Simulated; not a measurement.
A first try at vertical spin-state energies of C₄H₆Si, SMILES C1=C[SiH2]C=C1, using the Python package of the program (0.2.0).

The script, `run_spin.py`:
```python
import warnings

import dft

BASIS = "def2-SVPD"
XC = "B3LYP"

warnings.simplefilter("ignore", dft.DeckWarning)

system = (
    dft.Crystal.molecule()
    .atom("C", [-1.1202, 0.6368, -0.2243])
    .atom("C", [-0.8212, 0.2303, 0.982])
    .atom("Si", [0.8003, -0.663, 0.9163])
    .atom("C", [0.9452, -0.2888, -0.9169])
    .atom("C", [-0.2205, 0.3761, -1.3163])
    .atom("H", [-2.0821, 1.243, -0.4408])
    .atom("H", [-1.345, 0.3483, 1.9049])
    .atom("H", [0.7377, -2.0961, 1.2112])
    .atom("H", [1.8984, 0.0749, 1.7146])
    .atom("H", [1.6924, -0.6185, -1.5138])
    .atom("H", [-0.4197, 0.7, -2.2963])
)

setup = system.calculation().basis(gaussian=BASIS).functional(XC)
found = {}
for unpaired in [0, 2]:
    report = setup.spin("collinear", total=unpaired).run(threads=1, backend="cpu").report()
    s = unpaired / 2
    found[unpaired] = report["free_energy_ev"]
    print(f"2S+1 = {unpaired + 1}: E = {found[unpaired]:.5f} eV, <S^2> = {abs(report['mean_field']['state']['spin_squared']):.3f} (pure state {s * (s + 1):.2f})")
lowest = min(found, key=found.get)
for unpaired, e in found.items():
    print(f"multiplicity {unpaired + 1}: {(e - found[lowest]):.3f} eV above the lowest")
```

`python run_spin.py` gives:
```text
Traceback (most recent call last):
  File "run_spin.py", line 28, in <module>
    report = setup.spin("collinear", total=unpaired).run(threads=1, backend="cpu").report()
TypeError: 'dict' object is not callable
```

Find the fault and give the corrected script.

The fault: report is a dict, not a method. The change:

```diff
--- before
+++ after
@@ -27,3 +27,3 @@
 for unpaired in [0, 2]:
-    report = setup.spin("collinear", total=unpaired).run(threads=1, backend="cpu").report()
+    report = setup.spin("collinear", total=unpaired).run(threads=1, backend="cpu").report
     s = unpaired / 2
```

After the fix:

```console
$ python run_spin.py
2S+1 = 1: E = -12116.96236 eV, <S^2> = 0.000 (pure state 0.00)
2S+1 = 3: E = -12114.49319 eV, <S^2> = 2.009 (pure state 2.00)
multiplicity 1: 0.000 eV above the lowest
multiplicity 3: 2.469 eV above the lowest
```

Total energies depend on the basis set; only differences at equal settings carry meaning. The geometry is a force-field or estimated start, not a minimum of this method, and the basis set is short of its limit. All parts are taken at fixed geometry, without zero-point energy. b3lyp holds the VWN-RPA fit, as in Gaussian; the form of ORCA and Turbomole is b3lyp5. Wall time of the script: 24 s on 1 thread of Arm Neoverse V2, on a shared host, peak memory 0.47 GiB.

(Lines on the test bed's own set-up are left out of the output.)
